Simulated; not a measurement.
# CH6AlAsO, SMILES [OH][AlH][CH2][AsH2]: vertical spin-state energies

Program: the program's Python interface.

Interactive session:
```pycon
>>> import dft as az
>>> ch6alaso = (
...     az.Crystal.molecule()
...     .atom("O", [-2.0421, 0.7447, -0.5641])
...     .atom("Al", [-0.3221, 1.1744, -0.3058])
...     .atom("C", [1.0286, -0.2453, -0.562])
...     .atom("As", [0.8175, -1.7638, 0.658])
...     .atom("H", [-2.4116, 0.476, 0.2909])
...     .atom("H", [0.1198, 2.661, 0.1431])
...     .atom("H", [2.0893, 0.1843, -0.3338])
...     .atom("H", [1.0695, -0.5851, -1.6052])
...     .atom("H", [-0.7744, -1.8399, 0.3507])
...     .atom("H", [0.5084, -0.8573, 1.9312])
... )
>>> model = (
...     ch6alaso.calculation()
...     .basis(gaussian="def2-SVPD")
...     .correlation("MP2")
... )
>>> found = {}
>>> for unpaired in [0, 2]:
...     rep = model.spin("collinear", total=unpaired).run(threads=1, pin="off").report
...     s = unpaired / 2
...     found[unpaired] = rep["free_energy_ev"]
...     print(f"2S+1 = {unpaired + 1}: E = {found[unpaired]:.5f} eV, <S^2> = {abs(rep['mean_field']['state']['spin_squared']):.3f} (pure state {s * (s + 1):.2f})")
...
2S+1 = 1: E = -70548.29719 eV, <S^2> = 0.000 (pure state 0.00)
2S+1 = 3: E = -70543.11789 eV, <S^2> = 2.025 (pure state 2.00)
>>> lowest = min(found, key=found.get)
>>> for unpaired, e in found.items():
...     print(f"multiplicity {unpaired + 1}: {23.060548 * (e - found[lowest]):.1f} kcal/mol above the lowest")
...
multiplicity 1: 0.0 kcal/mol above the lowest
multiplicity 3: 119.4 kcal/mol above the lowest
```

In order: multiplicity 1 (+0.00 eV) and multiplicity 3 (+5.18 eV), all at the one geometry.

Caveats:
- Total energies depend on the basis set; only differences at equal settings carry meaning.
- The geometry is a force-field or estimated start, not a minimum of this method, and the basis set is short of its limit. All parts are taken at fixed geometry, without zero-point energy.
- S² is that of the Hartree-Fock reference.
- Finished in 2.8 min on 1 thread of AMD EPYC 7R43 64-Core Processor (Zen 3) (shared host), peak memory 0.64 GiB.

(Lines on the test bed's own set-up are left out of the output.)
